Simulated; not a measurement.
# Zn3CdF4: from a guess to a relaxed structure, part 3 of 3

Aim: relax a trial structure of Zn3CdF4 and see where it ends.

DFT PBE, scalar-relativistic, plane waves, PAW. The steps go on from the part before.

## Step 6: Final relaxation

The end of the coarse run is made exact in the group found at a tolerance of 0.06 Å and reduced to its primitive cell.

Input file input.yaml:

```yaml
crystal:
  lattice:
    - [4.9578170127, 0.0, 0.0]
    - [0.0, 4.9578170127, 0.0]
    - [0.0, 0.0, 4.9578170127]
  atoms:
    - { symbol: Zn, position: [0.5, 0.5, 0.0] }
    - { symbol: Zn, position: [0.5, 0.0, 0.5] }
    - { symbol: Zn, position: [0.0, 0.5, 0.5] }
    - { symbol: Cd, position: [0.0, 0.0, 0.0] }
    - { symbol: F, position: [0.5, 0.5, 0.5] }
    - { symbol: F, position: [0.0, 0.0, 0.5] }
    - { symbol: F, position: [0.0, 0.5, 0.0] }
    - { symbol: F, position: [0.5, 0.0, 0.0] }
basis:
  ecutwfc: 420
kpoints:
  mp_grid: { grid: [8, 8, 8] }
hamiltonian:
  xc: pbe
scf:
  occupations: { method: gaussian, width: 0.1 }
output:
  forces: true
  stress: true
  eigenvalues: true
relax:
  adjacent_minimum: "off"
  f_tol: 0.01
  max_steps: 80
  cell: { stress_tol: 0.05 }
```

Started as:

```
$ dft run input.yaml --threads 1 --pin off --max-ram 2048MiB --backend cpu --events-out ev --progress --plain --runs-dir out
```

The log of the run:

```text
Warning: RAYON_NUM_THREADS=1 ignored (pool sized by the plan → 1); use --threads N
Engine: dft, aarch64-unknown-linux-gnu
Pseudopotentials: kind: paw
Pseudopotential: Zn, paw, valence charge 12, recommended cutoff 420 eV (normal), Zn.paw
Pseudopotential: Cd, paw, valence charge 20, recommended cutoff 420 eV (normal), Cd.paw
Pseudopotential: F, paw, valence charge 7, recommended cutoff 420 eV (normal), F.paw
Functional definition: PBE
  parameter kappa = 0.804
  parameter beta = 0.06672455060314922
  exchange = pbe_x(kappa = kappa, mu = beta*pi^2/3)
  correlation = pbe_c(beta = beta)
Crystal: 8 atoms, lattice volume = 121.863 Å³
Basis set: ecut = 420 eV, 2373 PW (Γ), exchange–correlation on 72×72×72 points (8 copies of the dense FFT grid, shifted against one another)
Bands: 51, of which v1, the nominal top of the filled ones, is band 42 counted from 1 (41 counted from 0)
Symmetry: 48 space group operations
Space group: Pm-3m (ITA 221), of the structure as read, at distance tolerance 5.0e-5 Å
k-points: 35 of 512
Non-local potential: Zn, projectors of the file, l = 0: 2, l = 1: 2, l = 2: 3, l = 3: 1
Non-local potential: Cd, projectors of the file, l = 0: 3, l = 1: 2, l = 2: 2, l = 3: 1
Non-local potential: F, projectors of the file, l = 0: 2, l = 1: 2, l = 2: 1
PAW form: soft (Blöchl's): semilocal exchange-correlation on the pseudo side does not see the compensation charge
PAW one-centre angular grid: Zn, 590 points (default); XC on 64 Gauss nodes
PAW one-centre angular grid: Cd, 590 points (default); XC on 64 Gauss nodes
PAW one-centre angular grid: F, 110 points (default); XC on 64 Gauss nodes
Initial density: superposition of atomic densities (neutral atoms: chi_scale 0, normalization atom), corrected by the library's trained network
Initial wavefunctions: pseudopotential atomic-orbital guess
Functional: x = pbe(κ = 0.804, μ = 0.2195149727645171), c = pbe(β = 0.06672455060314922)
SCF iter   1: F=—  HF=-21442.653747 eV  |F-HF|=—  |Δ(HF+E_count)|=         —  Δρ=6.07e-3  dr2=4.81e-2  ethr=1.77e-3  ⟨swp⟩=5.8  Hψ=6063  notcnv=0  defer=19
preconditioner: auto → Kerker (q_TF=auto, 2.564 Å⁻¹)  [metal: Δε(μ)=0.032 eV  Ē_g=12.437 eV  σ=0.100 eV  W_gap=0.17  n_scr=32 (ndim 8)  ℏωp=29.3 eV  f_vac=0.000  D(μ)=2.93/eV (n_scr^D=18)]
SCF iter   2: F=—  HF=-21442.649753 eV  |F-HF|=—  |Δ(HF+E_count)|=   3.99e-3  Δρ=2.50e-3  dr2=1.43e-2  ethr=5.72e-5  ⟨swp⟩=1.6  Hψ=2154  notcnv=0  defer=36
SCF iter   3: F=—  HF=-21442.647367 eV  |F-HF|=—  |Δ(HF+E_count)|=   2.39e-3  Δρ=8.77e-4  dr2=2.86e-3  ethr=1.70e-5  ⟨swp⟩=1.8  Hψ=1758  notcnv=0  defer=36
SCF iter   4: F=—  HF=-21442.646815 eV  |F-HF|=—  |Δ(HF+E_count)|=   5.52e-4  Δρ=7.16e-4  dr2=8.00e-4  ethr=3.40e-6  ⟨swp⟩=2.0  Hψ=2702  notcnv=0  defer=36
SCF iter   5: F=—  HF=-21442.646498 eV  |F-HF|=—  |Δ(HF+E_count)|=   3.17e-4  Δρ=2.61e-4  dr2=9.46e-5  ethr=9.52e-7  ⟨swp⟩=2.0  Hψ=2694  notcnv=0  defer=36
SCF iter   6: F=—  HF=-21442.646317 eV  |F-HF|=—  |Δ(HF+E_count)|=   1.81e-4  Δρ=8.42e-5  dr2=1.40e-5  ethr=1.13e-7  ⟨swp⟩=2.9  Hψ=2909  notcnv=0  defer=36
SCF iter   7: F=—  HF=-21442.646316 eV  |F-HF|=—  |Δ(HF+E_count)|=   1.34e-6  Δρ=3.58e-5  dr2=2.23e-6  ethr=1.67e-8  ⟨swp⟩=2.9  Hψ=3013  notcnv=0  defer=36
SCF iter   8: F=—  HF=-21442.646316 eV  |F-HF|=—  |Δ(HF+E_count)|=   1.62e-8  Δρ=1.00e-5  dr2=1.38e-7  ethr=2.66e-9  ⟨swp⟩=2.7  Hψ=2892  notcnv=0  defer=36
SCF iter   9: F=-21442.646316 eV  HF=-21442.646316 eV  |F-HF|=7.29e-9  |Δ(HF+E_count)|=   3.70e-8  Δρ=4.24e-6  dr2=1.68e-8  ethr=1.19e-10  ⟨swp⟩=8.5  Hψ=7428  notcnv=0
SCF 1 converged in 9 iterations: F = -21442.646316 eV  dr2 = 1.68e-8
relax step   1: F+E_penalty+E_count = -21442.64631559 eV  Δ(F+E_penalty+E_count) = +0.000e0 eV  max|allowed force component| = 3.009e-29 eV/Å  Δτ_max = 0.0000 Å  P = -0.280 GPa  Ω = 121.863 Å³  (9 SCF iters, dr2 threshold 1.00e-7 eV, accepted)
Crystal: 8 atoms, lattice volume = 121.313 Å³
Initial density: handed on by an earlier stage of this run
Initial wavefunctions: those handed on with the density
iter 1 solved again at ethr=8.64e-7 eV; its pass at ethr=3.10e-3 eV (dr2=7.26e-4 eV) is discarded
SCF iter   1: F=—  HF=-21442.648704 eV  |F-HF|=—  |Δ(HF+E_count)|=         —  Δρ=6.58e-4  dr2=6.69e-4  ethr=8.64e-7  ⟨swp⟩=2.0  Hψ=7164  notcnv=0
preconditioner: auto → Kerker (q_TF=auto, 2.566 Å⁻¹)  [metal: Δε(μ)=0.037 eV  Ē_g=12.477 eV  σ=0.100 eV  W_gap=0.20  n_scr=32 (ndim 8)  ℏωp=29.4 eV  f_vac=0.000  D(μ)=3.06/eV (n_scr^D=18)]
SCF iter   2: F=—  HF=-21442.648572 eV  |F-HF|=—  |Δ(HF+E_count)|=   1.33e-4  Δρ=2.89e-4  dr2=1.63e-4  ethr=7.96e-7  ⟨swp⟩=2.3  Hψ=2963  notcnv=0
SCF iter   3: F=—  HF=-21442.648327 eV  |F-HF|=—  |Δ(HF+E_count)|=   2.45e-4  Δρ=1.55e-4  dr2=4.13e-5  ethr=1.94e-7  ⟨swp⟩=2.1  Hψ=2618  notcnv=0
SCF iter   4: F=—  HF=-21442.648311 eV  |F-HF|=—  |Δ(HF+E_count)|=   1.57e-5  Δρ=7.71e-5  dr2=5.10e-6  ethr=4.91e-8  ⟨swp⟩=2.0  Hψ=2808  notcnv=0
SCF iter   5: F=—  HF=-21442.648311 eV  |F-HF|=—  |Δ(HF+E_count)|=   5.87e-7  Δρ=2.31e-5  dr2=3.68e-7  ethr=6.07e-9  ⟨swp⟩=2.3  Hψ=2912  notcnv=0
SCF iter   6: F=-21442.648311 eV  HF=-21442.648311 eV  |F-HF|=1.54e-8  |Δ(HF+E_count)|=   7.73e-8  Δρ=4.37e-6  dr2=2.88e-8  ethr=2.34e-10  ⟨swp⟩=4.0  Hψ=5684  notcnv=0
SCF 2 converged in 6 iterations: F = -21442.648311 eV  dr2 = 2.88e-8
relax step   2: F+E_penalty+E_count = -21442.64831078 eV  Δ(F+E_penalty+E_count) = -1.995e-3 eV  max|allowed force component| = 9.392e-30 eV/Å  Δτ_max = 0.0000 Å  P = +0.011 GPa  Ω = 121.313 Å³  energy of the carried Pulay correction = +1.531e-3 eV  (6 SCF iters, dr2 threshold 1.96e-7 eV, accepted)
Initial wavefunctions: pseudopotential atomic-orbital guess (no wavefunctions were taken with the density)
iter 1 solved again at ethr=1.05e-7 eV; its pass at ethr=3.10e-3 eV (dr2=8.85e-5 eV) is discarded
SCF iter   1: F=—  HF=-21442.647125 eV  |F-HF|=—  |Δ(HF+E_count)|=         —  Δρ=3.65e-5  dr2=3.06e-7  ethr=1.05e-7  ⟨swp⟩=3.0  Hψ=10828  notcnv=0
preconditioner: auto → Kerker (q_TF=auto, 2.566 Å⁻¹)  [metal: Δε(μ)=0.040 eV  Ē_g=12.473 eV  σ=0.100 eV  W_gap=0.22  n_scr=32 (ndim 8)  ℏωp=29.4 eV  f_vac=0.000  D(μ)=3.03/eV (n_scr^D=18)]
SCF iter   2: F=—  HF=-21442.646965 eV  |F-HF|=—  |Δ(HF+E_count)|=   1.60e-4  Δρ=1.72e-5  dr2=8.60e-8  ethr=3.64e-10  ⟨swp⟩=2.0  Hψ=3261  notcnv=0
SCF iter   3: F=—  HF=-21442.646965 eV  |F-HF|=—  |Δ(HF+E_count)|=   4.62e-8  Δρ=5.07e-6  dr2=1.03e-8  ethr=1.02e-10  ⟨swp⟩=2.0  Hψ=2786  notcnv=0
SCF iter   4: F=—  HF=-21442.646965 eV  |F-HF|=—  |Δ(HF+E_count)|=   1.01e-9  Δρ=1.91e-6  dr2=4.26e-9  ethr=1.23e-11  ⟨swp⟩=2.0  Hψ=2800  notcnv=0
SCF iter   5: F=—  HF=-21442.646965 eV  |F-HF|=—  |Δ(HF+E_count)|=  5.64e-10  Δρ=5.19e-7  dr2=1.06e-9  ethr=5.07e-12  ⟨swp⟩=2.0  Hψ=2628  notcnv=0
SCF iter   6: F=—  HF=-21442.646965 eV  |F-HF|=—  |Δ(HF+E_count)|=  9.09e-11  Δρ=2.69e-7  dr2=2.98e-10  ethr=1.26e-12  ⟨swp⟩=1.1  Hψ=1790  notcnv=0
SCF iter   7: F=-21442.646965 eV  HF=-21442.646965 eV  |F-HF|=1.82e-11  |Δ(HF+E_count)|=  7.28e-11  Δρ=1.13e-7  dr2=2.75e-11  ethr=1.00e-12  ⟨swp⟩=3.2  Hψ=6227  notcnv=0
SCF 3 converged in 7 iterations: F = -21442.646965 eV  dr2 = 2.75e-11
relax step   3: F+E_penalty+E_count = -21442.64696486 eV  Δ(F+E_penalty+E_count) = +1.346e-3 eV  max|allowed force component| = 9.672e-30 eV/Å  Δτ_max = 0.0000 Å  P = -0.014 GPa  Ω = 121.313 Å³  stress off target by 1.38e-2 GPa  SCF on the basis re-selected at this cell (its energy is not comparable with the rows above)  (7 SCF iters)
basis re-selected at this cell: Δ(F+E_penalty+E_count) = +1.346e-3 eV, ΔP = -0.024 GPa vs the last step (what re-selecting the basis moved, of the pressure what is left beyond the Pulay correction that the steps carried, after the strain that the cell walked since its last selection, with what the two solves' SCF thresholds leave and, on support functions, any second-order correction that the steps lacked; it is no measure of the basis error at this ecutwfc). This SCF's stress stands 1.38e-2 GPa from its target on what of the cell is left free (relax.cell.stress_tol is 5.00e-2 GPa) and its largest allowed force component is 9.67e-30 eV/Å (relax.f_tol is 1.00e-2 eV/Å): within both
SCF converged after 7 iterations
Free energy (F): -21442.646965 eV
Harris-Foulkes:  -21442.646965 eV  (|F-HF|=1.82e-11)
Internal energy: -21442.631802 eV  (E = F + TS)
E sigma→0 (E₀):  -21442.639383 eV
Entropy (-TS):   -0.015163 eV (-1.895 meV/atom)
Fermi energy:    8.136703 eV
--- Per-component energies (eV) ---
  E_band       = -562.313601
  E_kinetic    = 1715.937422
  E_local      = -10582.045226  (includes V_loc(G=0)·N_el)
  E_nonlocal   = 2179.969120
  E_hartree    = 4456.725063
  E_xc         = -899.295030
  E_vxc        = -775.289614  (∫ρ·V_xc dr)
  E_paw        = -10379.061044  (= ΣΔE_a)
  E_vpaw       = -2014.342759  (= ΣTr[D̂ρ^β])
  E_aug_tail   = 0.007309  (compensation charges beyond the density's cutoff)
  E_ewald      = -7934.869417
  E_smearing   = -0.015163  (= −TS)
  E_closure    = 0.000000  (closes the sum)
  Σ components = -21442.646965   (vs F -21442.646965, Δ=0.00e0)
--- Forces (eV/Å), atoms counted from 1 ---
  atom   1  Zn    -0.00000000    -0.00000000     0.00000000
  atom   2  Zn    -0.00000000    -0.00000000     0.00000000
  atom   3  Zn     0.00000000    -0.00000000    -0.00000000
  atom   4  Cd    -0.00000000    -0.00000000    -0.00000000
  atom   5  F      0.00000000    -0.00000000     0.00000000
  atom   6  F      0.00000000     0.00000000     0.00000000
  atom   7  F      0.00000000     0.00000000    -0.00000000
  atom   8  F      0.00000000     0.00000000     0.00000000
  max |Σ_I F_I| component: 1.85e-29 eV/Å
--- Stress (GPa, compression-positive) ---
       -0.013778       0.000000       0.000000
        0.000000      -0.013778       0.000000
        0.000000       0.000000      -0.013778
  P = ⅓ Tr σ = -0.0138 GPa (-0.138 kbar)
--- Band table (eV; the first three rows and the last of 35) ---
  k-point 0: bands = ["-95.0774", "-56.1606", "-56.1606", "-56.1606", "-16.4400", "-16.2951", "-16.2951", "-15.7985", "-1.0326", "-1.0326", "-1.0326", "-0.8598", "-0.8598", "0.8901", "0.8901", "0.8901", "1.0122", "1.0122", "1.0122", "1.0437", "1.0437", "1.0437", "1.0562", "1.0562", "1.0872", "1.1110", "1.1110", "1.1189", "1.1605", "1.1605", "1.1605", "1.9788", "1.9788", "1.9788", "2.0527", "2.0527", "2.0527", "2.6334", "2.6334", "2.6334", "3.5774", "7.7005", "7.7005", "8.3416", "11.6641", "11.6641", "11.6641", "15.7251", "15.7251", "15.7251", "15.8424"]
  k-point 1: bands = ["-95.0774", "-56.1606", "-56.1606", "-56.1606", "-16.4332", "-16.2976", "-16.2943", "-15.7987", "-1.0430", "-1.0430", "-1.0321", "-0.9514", "-0.8595", "0.8249", "0.8623", "0.8623", "0.8913", "0.9482", "0.9482", "0.9971", "1.0183", "1.0421", "1.0670", "1.0808", "1.0808", "1.0976", "1.1129", "1.1605", "1.2262", "1.2262", "1.2629", "1.9825", "1.9825", "2.0629", "2.0674", "2.0674", "2.0695", "2.4687", "2.6294", "2.6294", "3.9713", "7.6999", "7.8317", "8.4058", "11.7084", "11.7084", "11.8111", "14.7414", "14.7414", "15.4648", "15.9185"]
  k-point 2: bands = ["-95.0774", "-56.1606", "-56.1606", "-56.1606", "-16.4150", "-16.3054", "-16.2924", "-15.7990", "-1.1497", "-1.0677", "-1.0677", "-1.0309", "-0.8586", "0.6227", "0.7938", "0.7983", "0.7983", "0.8648", "0.8944", "0.9272", "0.9272", "1.0381", "1.0451", "1.0451", "1.0694", "1.0957", "1.1072", "1.1605", "1.3877", "1.3877", "1.4711", "1.9538", "1.9538", "1.9914", "2.1286", "2.1286", "2.2101", "2.4185", "2.6162", "2.6162", "4.7285", "7.5350", "8.1734", "8.6701", "11.8482", "11.8482", "12.3012", "13.8046", "13.8046", "14.8492", "15.2658"]
  k-point 34: bands = ["-95.0774", "-56.1606", "-56.1606", "-56.1606", "-16.3101", "-16.3101", "-16.3101", "-15.7914", "-1.5243", "-1.5243", "-1.2847", "-1.2847", "-1.2847", "-0.2020", "0.3754", "0.3754", "0.3754", "0.4789", "0.4789", "0.4789", "0.6620", "0.6620", "0.6620", "1.0510", "1.0510", "1.1145", "1.1145", "1.1145", "1.4875", "1.5237", "1.5237", "1.5237", "3.0552", "3.0552", "3.0552", "3.1224", "3.1224", "3.3150", "3.3150", "3.3150", "9.1698", "9.1698", "9.1698", "9.2113", "9.2113", "9.2113", "9.3336", "9.7331", "15.7996", "15.7996", "15.7996"]
--- Relaxed structure (2 steps of the walk, 2 accepted, 1 SCFs on fresh bases) ---
  F+E_penalty+E_count = -21442.64696486 eV   max|allowed force component| = 9.672e-30 eV/Å   (the final SCF, on the basis selected at the relaxed cell)
  cell:  # Å, volume = 121.3132 Å³
    - [4.950351719650877, -3.209883240645393e-35, 6.419766481290786e-35]
    - [-3.209883240645393e-35, 4.950351719650877, 0.0]
    - [6.419766481290786e-35, 0.0, 4.950351719650877]
  atoms:
    - { symbol: Zn, position: [0.5, 0.5, -7.359457629238861e-48] }
    - { symbol: Zn, position: [0.5, 7.066121702306242e-47, 0.5] }
    - { symbol: Zn, position: [-7.540858170112818e-46, 0.5, 0.5] }
    - { symbol: Cd, position: [-7.77639710056391e-46, -1.4132212430745578e-46, 3.974684746147195e-47] }
    - { symbol: F, position: [0.5, 0.5, 0.5] }
    - { symbol: F, position: [-2.8301103685753232e-46, 7.06610621537279e-47, 0.5] }
    - { symbol: F, position: [-2.8301237323988737e-46, 0.5, -7.36052730767999e-48] }
    - { symbol: F, position: [0.5, -7.066121702306242e-47, -7.359457629238861e-48] }
```

It took 37 s on 1 thread of Arm Neoverse V2, shared host; peak memory 0.48 GiB.

The steps of the relaxation:

| step | energy from step 1 (eV/cell) | largest force component (eV/Å) | pressure (GPa) | volume (Å³) |
| --- | --- | --- | --- | --- |
| 1 | 0.0000 | 0.0000 | -0.28 | 121.86 |
| 2 | -0.0020 | 0.0000 | 0.01 | 121.31 |
| 3 | -0.0006 | 0.0000 | -0.01 | 121.31 |

Step 1 is the start. Step 3 repeats the geometry before it on a plane-wave basis chosen anew for that cell, so its energy need not be comparable with the rows above.

|  | before | after | change |
| --- | --- | --- | --- |
| a (Å) | 4.958 | 4.950 | -0.2 % |
| b (Å) | 4.958 | 4.950 | -0.2 % |
| c (Å) | 4.958 | 4.950 | -0.2 % |
| volume (Å³/atom) | 15.23 | 15.16 | -0.5 % |
| shortest distance (Å) | 2.479 | 2.475 | -0.2 % |
| space group (0.01 Å) | Pm-3m | Pm-3m | same |

Forces and stress were held to the start's 48 operations: a distortion of lower symmetry was not tested.

## Step 7: A run with other settings

input.yaml: that of step 6 with these lines changed.

```diff
@@ -2,5 +2,5 @@
   lattice:
-    - [4.9578170127, 0.0, 0.0]
-    - [0.0, 4.9578170127, 0.0]
-    - [0.0, 0.0, 4.9578170127]
+    - [4.9503517197, 0.0, 0.0]
+    - [0.0, 4.9503517197, 0.0]
+    - [0.0, 0.0, 4.9503517197]
   atoms:
@@ -21,11 +21,8 @@
 scf:
-  occupations: { method: gaussian, width: 0.1 }
+  occupations: { method: fermi_dirac, width: 0.3 }
+  n_extra_bands: 0
+  max_iter: 75
 output:
   forces: true
+  eigenvalues: true
   stress: true
-  eigenvalues: true
-relax:
-  adjacent_minimum: "off"
-  f_tol: 0.01
-  max_steps: 80
-  cell: { stress_tol: 0.05 }
```

Started as:

```
$ dft run input.yaml --threads 1 --pin off --max-ram 2048MiB --backend cpu --events-out ev --progress --plain --runs-dir out
```

The log of the run:

```text
Error: inconsistent input (scf.n_extra_bands, scf.occupations.method): n_bands = 42 leaves no empty band above the 42 bands per channel that the deck's 84 electrons occupy, and the occupations search for the Fermi level (a smearing at a finite width, or tetrahedra): a level found among occupied bands alone can fill a metal as an insulator; raise scf.n_extra_bands until at least 43 bands are solved (omitted, it auto-derives to 55) (see scf.n_extra_bands in the input reference)
```

Run time: 0.07 s. Hardware: 1 thread of Arm Neoverse V2, shared host; peak memory 0.075 GiB.

## Step 8: Reading the log

The run ended at the input check. It says: «inconsistent input (scf.n_extra_bands, scf.occupations.method): n_bands = 42 leaves no empty band above the 42 bands per channel that the deck's 84 electrons occupy ...»

In the input, scf.occupations.method is fermi_dirac; scf.occupations.width is 0.3; scf.n_extra_bands is 0. The band count leaves no room above the highest filled state.


## Step 9: Outcome

What follows sums up all 3 parts. Changes of volume or cell count from the first structure of part 1.

```
                                                              quantity                                                                      value
                                symmetry at the end (tolerance 0.05 Å)                                                space group Pm-3m (No. 221)
                                                     conventional cell  a = 4.950 Å, b = 4.950 Å, c = 4.950 Å, α = 90.00°, β = 90.00°, γ = 90.00°
                                                                volume                                                              15.16 Å³/atom
energy over the elements (uncorrected; H, N, O, F and Cl as molecules)                                                              -1.09 eV/atom
                                                       gap on the mesh                                                               none (metal)
```

**Reading.** The space group Pm-3m (No. 221) is kept, and the volume per atom grows by 29.6 % from the first guess. It lies below the elements, which doesn't yet make it stable: competing phases were not computed in this session. No finished test with a distortion of lower symmetry is shown, so the end may be a saddle point. A spin-polarised run here lost its starting moments, which speaks against magnetism, though one start doesn't rule it out. Other magnetic orders were not searched.
